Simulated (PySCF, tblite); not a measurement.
# C₂H₆F₆N₂Te, a solvent cluster: infrared bands, interaction energy, NMR shifts and electronic excitations, part 3 of 4

tblite 0.8.0 and PySCF 2.14.0. Atoms count from 0, parts from 1. Earlier steps stand in the parts before.

### 7 Excited states and response: WP04/def2-SVP+jun-cc-pV(D+d)Z

What the job is given:

```
{"job": {"kind": "uv", "xc": "WP04", "basis": {"default": "jun-cc-pV(D+d)Z", "Te": "def2-SVP"}, "nstates": 10, "ntriplets": 0, "tda": false, "scf": {"guess": "minao"}}, "charge": 0, "multiplicity": 1, "parts": [{"atoms": "0-8", "charge": 0, "multiplicity": 1}, {"atoms": "9-12", "charge": 0, "multiplicity": 1}, {"atoms": "13-16", "charge": 0, "multiplicity": 1}]}
F     -0.183493    -2.005494     1.167428
C      0.700346    -1.279446     0.453047
F      1.870059    -1.952829     0.537116
F      0.888585    -0.132834     1.114806
Te     0.072052    -0.989109    -1.636823
C     -0.752950     0.953986    -1.010260
F     -1.612377     1.468772    -1.914990
F     -1.446598     0.845387     0.133952
F      0.183451     1.898325    -0.815361
N     -0.823633    -0.113586    -4.011737
H     -0.661609    -0.772362    -4.764582
H     -1.821243     0.058792    -3.956057
H     -0.381676     0.763108    -4.265599
N      1.117312    -3.453516    -1.647148
H      0.664404    -4.009312    -0.929438
H      1.010489    -3.940104    -2.529445
H      2.106388    -3.421914    -1.424759
```

With the program's defaults for keys left out, this is: TDDFT WP04/jun-cc-pV(D+d)Z Te:def2-SVP, vertical, gas phase, core orbitals frozen in the response.

Output:

```text
final grid: 160304 points
cycle   1  E = -1071.7338620023  dE = -2.489e+01  |g| = 3.318e+00  |ddm| = 1.148e+01
cycle   2  E = -1068.7741940701  dE =  2.960e+00  |g| = 3.754e+00  |ddm| = 1.551e+01
cycle   3  E = -1074.1202039131  dE = -5.346e+00  |g| = 6.857e-01  |ddm| = 1.216e+01
cycle   4  E = -1074.2626351510  dE = -1.424e-01  |g| = 3.503e-01  |ddm| = 1.688e+00
cycle   5  E = -1074.2798516113  dE = -1.722e-02  |g| = 1.808e-01  |ddm| = 4.290e-01
cycle   6  E = -1074.2850461786  dE = -5.195e-03  |g| = 1.347e-02  |ddm| = 1.359e-01
cycle   7  E = -1074.2850621242  dE = -1.595e-05  |g| = 1.158e-02  |ddm| = 2.516e-02
cycle   8  E = -1074.2850902442  dE = -2.812e-05  |g| = 1.803e-03  |ddm| = 1.245e-02
cycle   9  E = -1074.2850908599  dE = -6.157e-07  |g| = 8.401e-04  |ddm| = 2.621e-03
cycle  10  E = -1074.2850910340  dE = -1.742e-07  |g| = 1.202e-04  |ddm| = 1.032e-03
cycle  11  E = -1074.2850910365  dE = -2.457e-09  |g| = 6.141e-05  |ddm| = 1.707e-04
cycle  12  E = -1074.2850910372  dE = -6.980e-10  |g| = 1.715e-05  |ddm| = 6.735e-05
converged SCF energy = -1074.2850910372

Static polarisability (au): isotropic 90.688, principal 68.266 94.825 108.974

Singlet excitations
state   eV       nm        f      main configurations
  1   4.6804    264.9   0.00025   H->L 1.00
  2   4.9184    252.1   0.00149   H->L+1 1.00
  3   5.9114    209.7   0.03166   H->L+2 0.99
  4   6.1640    201.1   0.00047   H->L+3 0.99
  5   6.2488    198.4   0.08958   H-1->L+1 0.92
  6   6.2624    198.0   0.24453   H-1->L 0.88
  7   6.9972    177.2   0.00284   H->L+4 0.94
  8   7.0332    176.3   0.11888   H-1->L+2 0.50, H-2->L 0.48
  9   7.1984    172.2   0.15975   H-2->L+1 0.69, H-1->L+3 0.20
 10   7.3008    169.8   0.01641   H->L+6 0.34, H-1->L+2 0.20, H->L+5 0.17

== part 1 alone, relaxed ==
final grid: 106088 points
cycle   1  E = -956.3161205662  dE = -2.495e+01  |g| = 3.070e+00  |ddm| = 1.009e+01
cycle   2  E = -951.5696559857  dE =  4.746e+00  |g| = 4.191e+00  |ddm| = 1.163e+01
cycle   3  E = -957.8436973854  dE = -6.274e+00  |g| = 1.429e+00  |ddm| = 8.127e+00
cycle   4  E = -958.3880876004  dE = -5.444e-01  |g| = 4.721e-01  |ddm| = 1.997e+00
cycle   5  E = -958.4255924304  dE = -3.750e-02  |g| = 2.486e-01  |ddm| = 5.805e-01
cycle   6  E = -958.4355201849  dE = -9.928e-03  |g| = 4.576e-02  |ddm| = 1.921e-01
cycle   7  E = -958.4359001698  dE = -3.800e-04  |g| = 6.685e-03  |ddm| = 4.792e-02
cycle   8  E = -958.4359138347  dE = -1.366e-05  |g| = 2.648e-03  |ddm| = 1.253e-02
cycle   9  E = -958.4359150227  dE = -1.188e-06  |g| = 1.074e-03  |ddm| = 2.245e-03
cycle  10  E = -958.4359152704  dE = -2.476e-07  |g| = 7.683e-05  |ddm| = 1.301e-03
cycle  11  E = -958.4359152712  dE = -8.747e-10  |g| = 4.079e-05  |ddm| = 1.033e-04
cycle  12  E = -958.4359152715  dE = -2.783e-10  |g| = 1.256e-05  |ddm| = 3.801e-05
converged SCF energy = -958.4359152715

Static polarisability (au): isotropic 60.634, principal 50.499 61.221 70.183

Singlet excitations
state   eV       nm        f      main configurations
  1   3.3846    366.3   0.00000   H->L 1.00
  2   4.8204    257.2   0.00028   H->L+1 0.99
  3   6.3843    194.2   0.07281   H-1->L 0.87, H-2->L+1 0.08
  4   6.7894    182.6   0.01049   H-2->L 0.75, H-1->L+1 0.24
  5   7.5462    164.3   0.13716   H->L+2 0.96
  6   7.7231    160.5   0.02763   H->L+3 0.95
  7   7.8856    157.2   0.16786   H-1->L+1 0.58, H->L+6 0.23, H-2->L 0.13
  8   7.9169    156.6   0.01721   H->L+4 0.56, H-2->L+1 0.43
  9   8.2328    150.6   0.00000   H->L+5 0.99
 10   8.3577    148.3   0.00075   H-3->L 0.99

== part 2 alone, relaxed ==
final grid: 27112 points
cycle   1  E = -57.8506872271  dE = -4.222e-02  |g| = 5.659e-01  |ddm| = 1.577e+00
cycle   2  E = -57.7483706834  dE =  1.023e-01  |g| = 8.586e-01  |ddm| = 9.220e-01
cycle   3  E = -57.9210863217  dE = -1.727e-01  |g| = 2.492e-02  |ddm| = 5.889e-01
cycle   4  E = -57.9212492429  dE = -1.629e-04  |g| = 3.921e-03  |ddm| = 2.350e-02
cycle   5  E = -57.9212524381  dE = -3.195e-06  |g| = 5.915e-04  |ddm| = 3.517e-03
cycle   6  E = -57.9212525140  dE = -7.590e-08  |g| = 1.879e-05  |ddm| = 5.749e-04
cycle   7  E = -57.9212525141  dE = -9.560e-11  |g| = 7.416e-07  |ddm| = 3.251e-05
converged SCF energy = -57.9212525141

Static polarisability (au): isotropic 10.130, principal 9.870 9.872 10.649

Singlet excitations
state   eV       nm        f      main configurations
  1   7.1250    174.0   0.11583   H->L 1.00
  2   8.9675    138.3   0.00081   H->L+1 1.00
  3   8.9679    138.3   0.00081   H->L+2 1.00
  4  10.0899    122.9   0.01659   H->L+3 0.97
  5  11.0933    111.8   0.05663   H->L+4 0.99
  6  11.0949    111.7   0.05668   H->L+5 0.99
  7  12.5235     99.0   0.06856   H->L+6 0.98
  8  12.6428     98.1   0.14122   H-1->L 1.00
  9  12.6449     98.1   0.14126   H-2->L 1.00
 10  14.4587     85.8   0.01439   H-1->L+1 0.46, H-2->L+2 0.43
```

It took 2.8 min on 1 thread of Intel Xeon 6975P-C, shared host; peak memory 1.1 GiB.

The orbitals next to the gap, with their largest atomic shares:

```
orbital      eV                        atoms
 HOMO−3  -11.01  N9 22 %, Te4 21 %, N13 21 %
 HOMO−2   -9.59   N13 18 %, N9 18 %, C1 13 %
 HOMO−1   -8.64  Te4 26 %, N9 21 %, N13 20 %
   HOMO   -7.40                     Te4 86 %
   LUMO   -2.15   Te4 40 %, C5 13 %, C1 11 %
 LUMO+1   -2.01   Te4 27 %, N9 14 %, C1 14 %
 LUMO+2   -1.05  Te4 22 %, N13 17 %, N9 15 %
```

With each of the 10 states as a Gaussian band of 0.4 eV half-width at 1/e, the curve within the window shown has maxima at 198 nm (ε 14,000), 174 nm (ε 12,000) L/(mol cm). Beyond the last state computed it falls off for lack of states. The curve at chosen wavelengths:

```tsv
nm	ε (L/mol/cm)
163	3384
169	9286
174	11595
180	9179
185	7955
191	10987
197	14181
202	13272
208	8951
213	5233
219	2287
225	869
230	366
236	139
241	84
247	71
253	70
258	65
264	54
269	43
275	29
281	18
286	12
292	7
297	4
303	2
```

Ground-state properties from the same run:

```
           property  computed
  dipole moment (D)      7.87
polarisability (Å³)     13.44
 HOMO–LUMO gap (eV)      5.25
      −ε(HOMO) (eV)      7.40
```

What binding changes (parts relaxed alone, same level, their own basis):

```
part  S1 alone (eV)      f  α alone (Å³)
   1           3.38  0.000          8.99
   2           7.12  0.116          1.50
   3           7.12  0.116          1.50
```

### 8 TDDFT and polarisability: PBE0/def2-SVP+jun-cc-pV(D+d)Z

Same as in step 7 but for these lines:

```diff
@@ -1,2 +1,2 @@
-{"job": {"kind": "uv", "xc": "WP04", "basis": {"default": "jun-cc-pV(D+d)Z", "Te": "def2-SVP"}, "nstates": 10, "ntriplets": 0, "tda": false, "scf": {"guess": "minao"}}, "charge": 0, "multiplicity": 1, "parts": [{"atoms": "0-8", "charge": 0, "multiplicity": 1}, {"atoms": "9-12", "charge": 0, "multiplicity": 1}, {"atoms": "13-16", "charge": 0, "multiplicity": 1}]}
+{"job": {"kind": "uv", "xc": "PBE0", "basis": {"default": "jun-cc-pV(D+d)Z", "Te": "def2-SVP"}, "nstates": 6, "ntriplets": 2, "tda": false}, "charge": 0, "multiplicity": 1, "parts": [{"atoms": "0-8", "charge": 0, "multiplicity": 1}, {"atoms": "9-12", "charge": 0, "multiplicity": 1}, {"atoms": "13-16", "charge": 0, "multiplicity": 1}]}
 F     -0.183493    -2.005494     1.167428
```

Method: TDDFT PBE0/jun-cc-pV(D+d)Z Te:def2-SVP, vertical, gas phase, core orbitals frozen in the response.

Output:

```text
coarse grid: 75264 points
cycle   1  E = -1053.3088599252  dE = -2.462e+01  |g| = 3.143e+00  |ddm| = 1.071e+01
cycle   2  E = -1050.6770235914  dE =  2.632e+00  |g| = 3.505e+00  |ddm| = 1.971e+01
cycle   3  E = -1055.5391822008  dE = -4.862e+00  |g| = 7.362e-01  |ddm| = 1.765e+01
cycle   4  E = -1055.6771060726  dE = -1.379e-01  |g| = 4.587e-01  |ddm| = 1.593e+00
cycle   5  E = -1055.7091452704  dE = -3.204e-02  |g| = 1.477e-01  |ddm| = 4.026e-01
cycle   6  E = -1055.7127205096  dE = -3.575e-03  |g| = 1.899e-02  |ddm| = 1.127e-01
cycle   7  E = -1055.7127763097  dE = -5.580e-05  |g| = 1.155e-02  |ddm| = 2.963e-02
cycle   8  E = -1055.7128041555  dE = -2.785e-05  |g| = 1.412e-03  |ddm| = 1.031e-02
cycle   9  E = -1055.7128045939  dE = -4.384e-07  |g| = 5.760e-04  |ddm| = 2.088e-03
final grid: 160304 points
cycle  10  E = -1055.7128121546  dE = -6.193e-08  |g| = 7.817e-04  |ddm| = 3.471e-03
cycle  11  E = -1055.7128120161  dE =  1.385e-07  |g| = 1.185e-03  |ddm| = 1.477e-03
cycle  12  E = -1055.7128122613  dE = -2.452e-07  |g| = 4.296e-05  |ddm| = 8.889e-04
cycle  13  E = -1055.7128122617  dE = -3.993e-10  |g| = 1.665e-05  |ddm| = 7.455e-05
converged SCF energy = -1055.7128122617

Static polarisability (au): isotropic 97.152, principal 73.407 101.042 117.005

Singlet excitations
state   eV       nm        f      main configurations
  1   4.8185    257.3   0.00041   H->L+1 0.94
  2   4.9351    251.2   0.00964   H->L 0.97
  3   5.9013    210.1   0.12871   H-1->L 0.98
  4   5.9682    207.7   0.07128   H->L+2 0.90
  5   6.0266    205.7   0.29513   H-1->L+1 0.89
  6   6.1341    202.1   0.00067   H->L+3 0.91

Triplet excitations (Tamm-Dancoff, eV): 4.2799 4.4756

== part 1 alone, relaxed ==
coarse grid: 50192 points
cycle   1  E = -940.6781142963  dE = -2.466e+01  |g| = 2.920e+00  |ddm| = 9.446e+00
cycle   2  E = -938.7196473992  dE =  1.958e+00  |g| = 3.477e+00  |ddm| = 1.356e+01
cycle   3  E = -942.5428476969  dE = -3.823e+00  |g| = 7.338e-01  |ddm| = 1.116e+01
cycle   4  E = -942.6519039756  dE = -1.091e-01  |g| = 4.897e-01  |ddm| = 1.378e+00
cycle   5  E = -942.7009632792  dE = -4.906e-02  |g| = 1.324e-01  |ddm| = 4.873e-01
cycle   6  E = -942.7038991305  dE = -2.936e-03  |g| = 3.534e-02  |ddm| = 1.168e-01
cycle   7  E = -942.7041135974  dE = -2.145e-04  |g| = 3.631e-03  |ddm| = 3.328e-02
cycle   8  E = -942.7041169662  dE = -3.369e-06  |g| = 1.017e-03  |ddm| = 6.111e-03
final grid: 106088 points
cycle   9  E = -942.7041393817  dE =  1.587e-07  |g| = 1.534e-03  |ddm| = 3.218e-03
cycle  10  E = -942.7041388066  dE =  5.752e-07  |g| = 2.321e-03  |ddm| = 2.994e-03
cycle  11  E = -942.7041398372  dE = -1.031e-06  |g| = 6.189e-05  |ddm| = 1.782e-03
cycle  12  E = -942.7041398378  dE = -5.768e-10  |g| = 2.220e-05  |ddm| = 5.572e-05
converged SCF energy = -942.7041398378

Static polarisability (au): isotropic 64.150, principal 54.315 64.236 73.898

Singlet excitations
state   eV       nm        f      main configurations
  1   3.5230    351.9   0.00000   H->L 1.00
  2   5.1739    239.6   0.00010   H->L+1 0.99
  3   6.4815    191.3   0.08634   H-1->L 0.88
  4   6.9750    177.8   0.01909   H-2->L 0.79, H-1->L+1 0.18
  5   7.0110    176.8   0.17513   H->L+2 0.97
  6   7.6342    162.4   0.00001   H->L+3 0.98

Triplet excitations (Tamm-Dancoff, eV): 2.9226 4.2443

== part 2 alone, relaxed ==
coarse grid: 2928 points
cycle   1  E = -56.4656906476  dE = -7.967e-02  |g| = 3.563e-01  |ddm| = 1.489e+00
cycle   2  E = -56.4430085196  dE =  2.268e-02  |g| = 4.797e-01  |ddm| = 5.563e-01
cycle   3  E = -56.4945733278  dE = -5.156e-02  |g| = 1.744e-02  |ddm| = 3.147e-01
cycle   4  E = -56.4946432808  dE = -6.995e-05  |g| = 1.960e-03  |ddm| = 1.670e-02
cycle   5  E = -56.4946440298  dE = -7.490e-07  |g| = 3.991e-04  |ddm| = 1.727e-03
final grid: 27112 points
cycle   6  E = -56.4954573358  dE = -4.047e-06  |g| = 5.530e-03  |ddm| = 8.303e-03
cycle   7  E = -56.4954518132  dE =  5.523e-06  |g| = 7.556e-03  |ddm| = 7.770e-03
cycle   8  E = -56.4954640951  dE = -1.228e-05  |g| = 7.562e-05  |ddm| = 4.462e-03
cycle   9  E = -56.4954640967  dE = -1.558e-09  |g| = 2.107e-05  |ddm| = 7.037e-05
cycle  10  E = -56.4954640968  dE = -1.305e-10  |g| = 1.446e-06  |ddm| = 2.708e-05
converged SCF energy = -56.4954640968

Static polarisability (au): isotropic 10.945, principal 10.235 10.238 12.363

Singlet excitations
state   eV       nm        f      main configurations
  1   6.6948    185.2   0.13426   H->L 0.99
  2   8.3368    148.7   0.00001   H->L+1 0.99
  3   8.3371    148.7   0.00001   H->L+2 0.99
  4   9.5969    129.2   0.01620   H->L+3 0.96
  5  10.9197    113.5   0.05432   H->L+4 0.98
  6  10.9211    113.5   0.05437   H->L+5 0.98

Triplet excitations (Tamm-Dancoff, eV): 6.1722 8.1584
```

Run time: 2.8 min. Hardware: 1 thread of Intel Xeon 6975P-C, shared host; peak memory 1 GiB.

In short: HOMO -6.34 eV, LUMO -0.36 eV; lowest singlet 4.82 eV.

### 9 Excited states and response: BLYP/def2-SVP+cc-pVDZ

Same as in step 8 but for these lines:

```diff
@@ -1,2 +1,2 @@
-{"job": {"kind": "uv", "xc": "PBE0", "basis": {"default": "jun-cc-pV(D+d)Z", "Te": "def2-SVP"}, "nstates": 6, "ntriplets": 2, "tda": false}, "charge": 0, "multiplicity": 1, "parts": [{"atoms": "0-8", "charge": 0, "multiplicity": 1}, {"atoms": "9-12", "charge": 0, "multiplicity": 1}, {"atoms": "13-16", "charge": 0, "multiplicity": 1}]}
+{"job": {"kind": "uv", "xc": "BLYP", "basis": {"default": "cc-pVDZ", "Te": "def2-SVP"}, "nstates": 3, "ntriplets": 2, "tda": false, "scf": {"guess": "random", "max_cycle": 61}}, "charge": 0, "multiplicity": 1, "parts": [{"atoms": "0-8", "charge": 0, "multiplicity": 1}, {"atoms": "9-12", "charge": 0, "multiplicity": 1}, {"atoms": "13-16", "charge": 0, "multiplicity": 1}]}
 F     -0.183493    -2.005494     1.167428
```

Level: TDDFT BLYP/cc-pVDZ Te:def2-SVP, vertical, gas phase, core orbitals frozen in the response.

Output:

```text
start from random orthonormal orbitals
final grid: 160304 points
cycle   1  E = -968.5598032457  dE = -5.402e+02  |g| = 1.455e+01  |ddm| = 1.635e+02
cycle   2  E = -363.4257214738  dE =  6.051e+02  |g| = 2.565e+01  |ddm| = 1.714e+02
cycle   3  E = -1043.2672688821  dE = -6.798e+02  |g| = 5.792e+00  |ddm| = 1.661e+02
cycle   4  E = -941.8759348482  dE =  1.014e+02  |g| = 1.242e+01  |ddm| = 4.455e+01
cycle   5  E = -1043.8724464214  dE = -1.020e+02  |g| = 5.213e+00  |ddm| = 3.439e+01
cycle   6  E = -1017.6029368499  dE =  2.627e+01  |g| = 8.417e+00  |ddm| = 1.562e+01
cycle   7  E = -1055.9873050620  dE = -3.838e+01  |g| = 1.100e+00  |ddm| = 1.250e+01
cycle   8  E = -1055.8919331640  dE =  9.537e-02  |g| = 1.194e+00  |ddm| = 3.058e+00
cycle   9  E = -1056.2159347746  dE = -3.240e-01  |g| = 2.897e-01  |ddm| = 2.232e+00
cycle  10  E = -1056.2299460323  dE = -1.401e-02  |g| = 1.302e-01  |ddm| = 4.782e-01
cycle  11  E = -1056.2331169791  dE = -3.171e-03  |g| = 4.404e-02  |ddm| = 2.295e-01
cycle  12  E = -1056.2334850618  dE = -3.681e-04  |g| = 1.544e-02  |ddm| = 8.180e-02
cycle  13  E = -1056.2335322580  dE = -4.720e-05  |g| = 7.466e-03  |ddm| = 3.304e-02
cycle  14  E = -1056.2335422259  dE = -9.968e-06  |g| = 2.089e-03  |ddm| = 1.273e-02
cycle  15  E = -1056.2335431032  dE = -8.773e-07  |g| = 8.778e-04  |ddm| = 4.123e-03
cycle  16  E = -1056.2335432629  dE = -1.597e-07  |g| = 2.854e-04  |ddm| = 1.631e-03
cycle  17  E = -1056.2335432809  dE = -1.804e-08  |g| = 5.217e-05  |ddm| = 4.692e-04
cycle  18  E = -1056.2335432816  dE = -6.607e-10  |g| = 1.688e-05  |ddm| = 1.124e-04
converged SCF energy = -1056.2335432816

Static polarisability (au): isotropic 83.896, principal 59.075 90.074 102.540

Singlet excitations
state   eV       nm        f      main configurations
  1   4.5400    273.1   0.00033   H->L 0.98
  2   4.6598    266.1   0.00060   H->L+1 0.96
  3   5.5296    224.2   0.05839   H-1->L+1 0.89

Triplet excitations (Tamm-Dancoff, eV): 4.1780 4.3058

== part 1 alone, relaxed ==
start from random orthonormal orbitals
final grid: 106088 points
cycle   1  E = -898.9475114884  dE = -4.672e+02  |g| = 1.082e+01  |ddm| = 1.832e+02
cycle   2  E = -762.4882561722  dE =  1.365e+02  |g| = 1.849e+01  |ddm| = 5.632e+01
cycle   3  E = -933.7974700758  dE = -1.713e+02  |g| = 5.094e+00  |ddm| = 5.199e+01
cycle   4  E = -854.2289312045  dE =  7.957e+01  |g| = 1.150e+01  |ddm| = 3.570e+01
cycle   5  E = -941.4792944652  dE = -8.725e+01  |g| = 2.854e+00  |ddm| = 3.423e+01
cycle   6  E = -941.4895875860  dE = -1.029e-02  |g| = 3.080e+00  |ddm| = 6.065e+00
cycle   7  E = -943.0850000288  dE = -1.595e+00  |g| = 6.566e-01  |ddm| = 3.353e+00
cycle   8  E = -943.1344075822  dE = -4.941e-02  |g| = 4.254e-01  |ddm| = 1.171e+00
cycle   9  E = -943.1631595145  dE = -2.875e-02  |g| = 1.290e-01  |ddm| = 5.843e-01
cycle  10  E = -943.1658470601  dE = -2.688e-03  |g| = 3.382e-02  |ddm| = 1.777e-01
cycle  11  E = -943.1660486457  dE = -2.016e-04  |g| = 8.122e-03  |ddm| = 4.906e-02
cycle  12  E = -943.1660566059  dE = -7.960e-06  |g| = 5.351e-03  |ddm| = 1.780e-02
cycle  13  E = -943.1660623511  dE = -5.745e-06  |g| = 8.821e-04  |ddm| = 7.872e-03
cycle  14  E = -943.1660624973  dE = -1.462e-07  |g| = 4.148e-04  |ddm| = 1.678e-03
cycle  15  E = -943.1660625253  dE = -2.803e-08  |g| = 3.135e-04  |ddm| = 9.386e-04
cycle  16  E = -943.1660625440  dE = -1.868e-08  |g| = 2.376e-05  |ddm| = 4.137e-04
cycle  17  E = -943.1660625441  dE = -9.186e-11  |g| = 1.444e-05  |ddm| = 4.901e-05
converged SCF energy = -943.1660625441

Static polarisability (au): isotropic 56.383, principal 43.437 59.167 66.546

Singlet excitations
state   eV       nm        f      main configurations
  1   3.4222    362.3   0.00000   H->L 1.00
  2   4.9170    252.2   0.00111   H->L+1 0.99
  3   5.8969    210.3   0.06148   H-1->L 0.85, H-2->L+1 0.12

Triplet excitations (Tamm-Dancoff, eV): 2.8816 4.1091

== part 2 alone, relaxed ==
start from random orthonormal orbitals
final grid: 27112 points
cycle   1  E = -49.6938586899  dE = -4.132e+01  |g| = 4.571e+00  |ddm| = 3.690e+01
cycle   2  E = -50.5456856950  dE = -8.518e-01  |g| = 3.142e+00  |ddm| = 2.323e+01
cycle   3  E = -56.0110627268  dE = -5.465e+00  |g| = 1.466e+00  |ddm| = 1.990e+01
cycle   4  E = -56.4087516174  dE = -3.977e-01  |g| = 7.254e-01  |ddm| = 1.090e+00
cycle   5  E = -56.5150371011  dE = -1.063e-01  |g| = 1.851e-01  |ddm| = 8.560e-01
cycle   6  E = -56.5221323253  dE = -7.095e-03  |g| = 2.027e-02  |ddm| = 2.263e-01
cycle   7  E = -56.5222147854  dE = -8.246e-05  |g| = 8.007e-04  |ddm| = 2.956e-02
cycle   8  E = -56.5222149105  dE = -1.251e-07  |g| = 1.519e-04  |ddm| = 1.737e-03
cycle   9  E = -56.5222149159  dE = -5.345e-09  |g| = 3.916e-05  |ddm| = 2.770e-04
cycle  10  E = -56.5222149162  dE = -3.432e-10  |g| = 4.094e-06  |ddm| = 5.801e-05
converged SCF energy = -56.5222149162

Static polarisability (au): isotropic 8.797, principal 6.720 9.834 9.837

Singlet excitations
state   eV       nm        f      main configurations
  1   6.4416    192.5   0.03704   H->L 1.00
  2   8.5897    144.3   0.02354   H->L+1 0.99
  3   8.5900    144.3   0.02352   H->L+2 0.99

Triplet excitations (Tamm-Dancoff, eV): 5.8694 7.9655
```

Run time: 1.9 min. Hardware: 1 thread of Intel Xeon 6975P-C, shared host; peak memory 0.99 GiB.

Despite a poor start guess, the SCF converged in each of its 3 runs, the longest in 18 cycles.

In short: HOMO -4.46 eV, LUMO -0.10 eV; lowest singlet 4.54 eV.

(Continued in part 4 of 4.)
